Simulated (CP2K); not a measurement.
# CH4Cl2OSi (SMILES OC(Cl)[SiH2]Cl): AM1

What is the vertical ionisation energy of CH4Cl2OSi at AM1? 

Program for the calculation: CP2K 2026.2.

3 further runs of the same task are left out: 3 set aside as unsound or not needed.

### 1 The system as given

CH4Cl2OSi has 9 atoms, charge 0, and is taken as a singlet. SMILES: `OC(Cl)[SiH2]Cl`. The coordinates come from a GFN2-xTB relaxation. This is one conformer, not always the lowest.

Bond lengths: O1–C2 1.375 Å, C2–Cl3 1.830 Å, C2–Si4 1.928 Å, Si4–Cl5 2.004 Å, O1–H6 0.968 Å, C2–H7 1.090 Å, Si4–H8 1.460 Å, Si4–H9 1.454 Å. Some angles: O1–C2–Cl3 110.3°, O1–C2–Si4 114.8°, Cl3–C2–Si4 106.7°, C2–Si4–Cl5 105.6°, O1–C2–H7 106.4°, Cl3–C2–H7 104.6°, Si4–C2–H7 113.7°, C2–O1–H6 110.1°, C2–Si4–H8 107.7°, C2–Si4–H9 108.5°.

### 2 Energy and forces at AM1

Input file calc.inp:

```
&GLOBAL
    PROJECT calc
    RUN_TYPE ENERGY_FORCE
    PRINT_LEVEL MEDIUM
&END

&FORCE_EVAL
    METHOD QUICKSTEP
    &DFT
        &QS
            METHOD AM1
            EPS_DEFAULT 1.0E-10
            &SE
                &COULOMB
                    CUTOFF [angstrom] 50
                    RC_RANGE [angstrom] 0
                &END
                &EXCHANGE
                    CUTOFF [angstrom] 50
                    RC_RANGE [angstrom] 0
                &END
            &END
        &END
        # cluster boundary conditions
        &POISSON
            PERIODIC NONE
            POISSON_SOLVER ANALYTIC
        &END
        &SCF
            SCF_GUESS ATOMIC
            EPS_SCF 1.0E-06
            MAX_SCF 40
            &OT
                MINIMIZER DIIS
                PRECONDITIONER FULL_ALL
            &END
            &OUTER_SCF
                EPS_SCF 1.0E-06
                MAX_SCF 8
            &END
        &END
        # extra output
        &PRINT
            &MOMENTS
                PERIODIC F
                REFERENCE COM
                MAX_MOMENT 1
            &END
            &MO_CUBES
                NLUMO 1
                NHOMO -1
                WRITE_CUBE F
            &END
            &HIRSHFELD OFF
            &END
        &END
    &END
    &SUBSYS
        # box in angstrom
        &CELL
            ABC 11.7 11.9 11.5
            PERIODIC NONE
        &END
        &COORD
            O      4.010680     5.546325     4.971670
            C      5.057930     5.107005     5.746670
            Cl     4.733990     5.461545     7.512820
            Si     6.763340     5.902745     5.326780
            Cl     6.443300     7.881305     5.300480
            H      3.985280     6.513645     4.965330
            H      5.054260     4.018695     5.680490
            H      7.140690     5.462285     3.987180
            H      7.714720     5.525735     6.359670
        &END
    &END
    # extra output
    &PRINT
        &FORCES ON
        &END
    &END
&END
```

Command:

```bash
$ OMP_NUM_THREADS=1 cp2k.psmp -i calc.inp -o calc.out
```

Log:

```text
CP2K| version string:                                       CP2K version 2026.2
[...]
 GLOBAL| Method name                                                        CP2K
[...]
 GLOBAL| Run type                                                   ENERGY_FORCE
[...]
                             - Atoms:                                          9
[...]
                             - Spherical basis functions:                     24
[...]
 Number of electrons:                                                         32
[...]
     1 OT DIIS     0.15E+00    0.0     0.32162218       -44.6451580939 -4.46E+01
[...]
     5 OT DIIS     0.15E+00    0.0     0.00000096       -49.1188357350 -1.64E-09
  *** SCF run converged in     5 steps ***
  Core-core repulsion energy [eV]:                           2245.73695570649943
  Core Hamiltonian energy [eV]:                             -2175.81638144664385
  Two-electron integral energy [eV]:                        -2813.02413606155551
  Electronic energy [eV]:                                   -3582.32844947742160
  Total energy [eV]:                                        -1336.59149377092217
  Atomic reference energy [eV]:                              1332.14475063709938
  Heat of formation [kcal/mol]:                              -102.54434085825991
[...]
 SE_DIPOLE| Moment [Debye]         -1.94883453       0.64591795       1.33695894
 SE_DIPOLE| Derivative [a.u.]       0.00000000       0.00000000       0.00000000
 *** WARNING in qs_scf_post_se.F:140 :: Printing of MO cube files not ***
 *** implemented for Semi-Empirical method.                           ***
 ENERGY| Total FORCE_EVAL ( QS ) energy [hartree]            -49.118835735048620
 FORCES| Atomic forces [hartree/bohr]
 FORCES|   Atom     x               y               z               |f|
 FORCES|      1 -1.78059612E-02  5.95582285E-04 -1.53254219E-02   2.35005431E-02
 FORCES|      2  1.81174676E-02  2.15754927E-02  2.36654511E-02   3.67939954E-02
 FORCES|      3  7.49135885E-03 -2.64603713E-03 -1.56564173E-02   1.75569181E-02
 FORCES|      4 -1.33250571E-02 -1.63557920E-02  7.23614101E-03   2.23031571E-02
 FORCES|      5 -9.03465949E-04  1.82014490E-02 -7.47651367E-04   1.82391880E-02
 FORCES|      6  1.80088438E-03  1.69702706E-03  2.13104068E-03   3.26564232E-03
 FORCES|      7  2.00965717E-05 -1.89325537E-02 -1.52419835E-03   1.89938194E-02
 FORCES|      8  1.83022949E-03 -2.13926856E-03  1.10156177E-03   3.02318512E-03
 FORCES|      9  2.77444726E-03 -1.99589956E-03 -8.80505628E-04   3.52937144E-03
 FORCES| Sum    -3.33066907E-16 -4.99600361E-16 -3.46944695E-16
 FORCES| Total atomic force                                       6.93472932E-16
[...]
```

Run time: 1.8 s. Hardware: 1 thread of Intel Xeon Platinum 8488C (Sapphire Rapids), shared host; peak memory 0.19 GiB.

### 3 The doublet cation at the same level

Input file calc.inp:

```
&FORCE_EVAL
  METHOD QUICKSTEP
  &DFT
    CHARGE 1
    MULTIPLICITY 2
    LSD T
    &QS
      METHOD AM1
      EPS_DEFAULT 1.0E-10
      &SE
        &COULOMB
          CUTOFF [angstrom] 50
          RC_RANGE [angstrom] 0
        &END COULOMB
        &EXCHANGE
          CUTOFF [angstrom] 50
          RC_RANGE [angstrom] 0
        &END EXCHANGE
      &END SE
    &END QS
    &POISSON
      PERIODIC NONE
      POISSON_SOLVER ANALYTIC
    &END POISSON
    &SCF
      SCF_GUESS ATOMIC
      EPS_SCF 1.0E-06
      MAX_SCF 40
      &OT ON
        MINIMIZER DIIS
        PRECONDITIONER FULL_SINGLE_INVERSE
      &END OT
      &OUTER_SCF
        EPS_SCF 1.0E-06
        MAX_SCF 8
      &END OUTER_SCF
    &END SCF
    &PRINT
      &MOMENTS
        PERIODIC F
        REFERENCE COM
        MAX_MOMENT 1
      &END MOMENTS
      &MO_CUBES
        NLUMO 3
        NHOMO -1
        WRITE_CUBE F
      &END MO_CUBES
      &HIRSHFELD OFF
      &END HIRSHFELD
    &END PRINT
  &END DFT
  &SUBSYS
    &CELL
      ABC [angstrom] 11.7 11.9 11.5
      PERIODIC NONE
    &END CELL
    &COORD
      O      4.010680     5.546325     4.971670
      C      5.057930     5.107005     5.746670
      Cl     4.733990     5.461545     7.512820
      Si     6.763340     5.902745     5.326780
      Cl     6.443300     7.881305     5.300480
      H      3.985280     6.513645     4.965330
      H      5.054260     4.018695     5.680490
      H      7.140690     5.462285     3.987180
      H      7.714720     5.525735     6.359670
    &END COORD
  &END SUBSYS
  &PRINT
    &FORCES ON
    &END FORCES
  &END PRINT
&END FORCE_EVAL

&GLOBAL
  PROJECT_NAME calc
  RUN_TYPE ENERGY_FORCE
  PRINT_LEVEL MEDIUM
&END GLOBAL
```

Command:

```bash
$ OMP_NUM_THREADS=1 cp2k.psmp -i calc.inp > calc.out 2>&1
```

Log:

```text
CP2K| version string:                                       CP2K version 2026.2
[...]
 GLOBAL| Method name                                                        CP2K
[...]
 GLOBAL| Run type                                                   ENERGY_FORCE
[...]
                             - Atoms:                                          9
[...]
                             - Spherical basis functions:                     24
[...]
 Number of electrons:                                                         16
[...]
     1 OT DIIS     0.80E-01    0.0     0.15911296       -44.4030363784 -4.44E+01
[...]
    26 OT DIIS     0.80E-01    0.0     0.00000086       -48.7380575242 -6.48E-10
  *** SCF run converged in    26 steps ***
  Core-core repulsion energy [eV]:                           2245.73695570649943
  Core Hamiltonian energy [eV]:                             -2123.13691073314885
  Two-electron integral energy [eV]:                        -2897.66007337407154
  Electronic energy [eV]:                                   -3571.96694742018508
  Total energy [eV]:                                        -1326.22999171368542
  Atomic reference energy [eV]:                              1332.14475063709938
  Heat of formation [kcal/mol]:                               136.39759187429553
[...]
 SE_DIPOLE| Moment [Debye]         -0.19659002       2.93109416       0.99940067
 SE_DIPOLE| Derivative [a.u.]       0.00000000       0.00000000       0.00000000
 *** WARNING in qs_scf_post_se.F:140 :: Printing of MO cube files not ***
 *** implemented for Semi-Empirical method.                           ***
 ENERGY| Total FORCE_EVAL ( QS ) energy [hartree]            -48.738057524421279
 FORCES| Atomic forces [hartree/bohr]
 FORCES|   Atom     x               y               z               |f|
 FORCES|      1  3.37625245E-02 -1.16422635E-02 -4.14172877E-03   3.59528063E-02
 FORCES|      2 -7.25759991E-02  1.96155706E-02  3.87864578E-02   8.45957183E-02
 FORCES|      3  2.06604022E-02 -1.80538669E-04 -3.46287820E-02   4.03241535E-02
 FORCES|      4  2.95685017E-02  1.63670156E-02 -4.82085280E-04   3.37995252E-02
 FORCES|      5 -2.92682962E-03  5.11173683E-03  6.90005513E-04   5.93062329E-03
 FORCES|      6 -1.22002457E-02  1.14830794E-02  4.52225765E-03   1.73539022E-02
 FORCES|      7  9.17572229E-03 -2.92855530E-02 -6.34818717E-03   3.13390647E-02
 FORCES|      8 -4.47835976E-03 -6.71013573E-03 -5.20628406E-04   8.08410054E-03
 FORCES|      9 -9.85716542E-04 -4.75891152E-03  2.12269068E-03   5.30327179E-03
 FORCES| Sum     4.64905892E-16  1.94289029E-16 -1.13797860E-15
 FORCES| Total atomic force                                       1.24454048E-15
[...]
```

Run time: 3.3 s. Hardware: 1 thread of Intel Xeon Platinum 8488C (Sapphire Rapids), shared host; peak memory 0.19 GiB.

### 4 What came out

Level: AM1.

```
                                                    quantity            value
                             singlet CH4Cl2OSi: total energy     -49.11884 Eh
                            singlet CH4Cl2OSi: dipole moment           2.45 D
singlet CH4Cl2OSi: heat of formation at this unrelaxed shape  -102.5 kcal/mol
                 singlet CH4Cl2OSi: largest force on an atom       1.892 eV/Å
                                doublet cation: total energy     -48.73806 Eh
   doublet cation: heat of formation at this unrelaxed shape   136.4 kcal/mol
                    doublet cation: largest force on an atom       4.350 eV/Å
          vertical ionisation energy (to the doublet cation)        10.362 eV
```

**Reading.** Removing an electron at fixed nuclei costs 10.36 eV (239 kcal/mol). The largest force (singlet CH4Cl2OSi) is 1.89 eV/Å: the shape isn't a stationary point for this species at this level.
